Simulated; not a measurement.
# Ca2AsI: the cost of one run

Computed with an electronic-structure code (DFT PBE, scalar-relativistic, plane waves, PAW, unless a step's input says otherwise).

1 further run of the same task is left out (set aside as unsound or not needed).

## Step 1: Starting point

The structure is trigonal, space group R-3m (No. 166). The conventional cell has a = 4.397 Å, b = 4.397 Å, c = 22.290 Å, α = 90.00°, β = 90.00°, γ = 120.00°. Ca (site symmetry 3m) has 3 As at 2.92 Å and 3 I at 3.41 Å as nearest neighbours. As (site symmetry -3m) is surrounded by 6 Ca at 2.92 Å. I (site symmetry -3m) has 6 Ca at 3.41 Å as nearest neighbours.

Structure file:

```xyz
4
Lattice="2.1985 1.2693 7.4300 -2.1985 1.2693 7.4300 0.0000 -2.5386 7.4300" Properties=species:S:1:pos:R:3 pbc="T T T"
Ca    0.0000    0.0000    5.1557
Ca    0.0000    0.0000   17.1343
As    0.0000    0.0000   11.1450
I     0.0000    0.0000    0.0000
```

The structure comes from the Crystallography Open Database.

## Step 2: A change within a subgroup

What differs from the listed cell: strain xx, yy, zz, yz, xz, xy = +3.0, +3.0, -3.0, +0.0, +0.0, +0.0 %; atoms moved by 0.06 Å root mean square, at most 0.09 Å.

Contents of input.yaml:

```yaml
crystal:
  lattice:
    - [2.2653775444, 1.3079163352, 7.2102206]
    - [-2.2653775444, 1.3079163352, 7.2102206]
    - [0.0, -2.6158326702, 7.2102206]
  atoms:
    - { symbol: Ca, position: [0.2273793543, 0.2273793543, 0.2273793543] }
    - { symbol: Ca, position: [0.7715001488, 0.7715001488, 0.7715001488] }
    - { symbol: As, position: [0.5021638197, 0.5021638197, 0.5021638197] }
    - { symbol: I, position: [-0.0010433229, -0.0010433229, -0.0010433229] }
basis:
  ecutwfc: 420
kpoints:
  mp_grid: { grid: [9, 9, 9] }
hamiltonian:
  xc: pbe
scf:
  occupations: { method: gaussian, width: 0.02 }
output:
  forces: true
  stress: true
  eigenvalues: true
  populations: true
```

**Question.** How long does this run take on 1 thread of an x86-64 CPU, shared host, and how much memory does it need?

About 25 s, with a peak of 0.59 GiB.
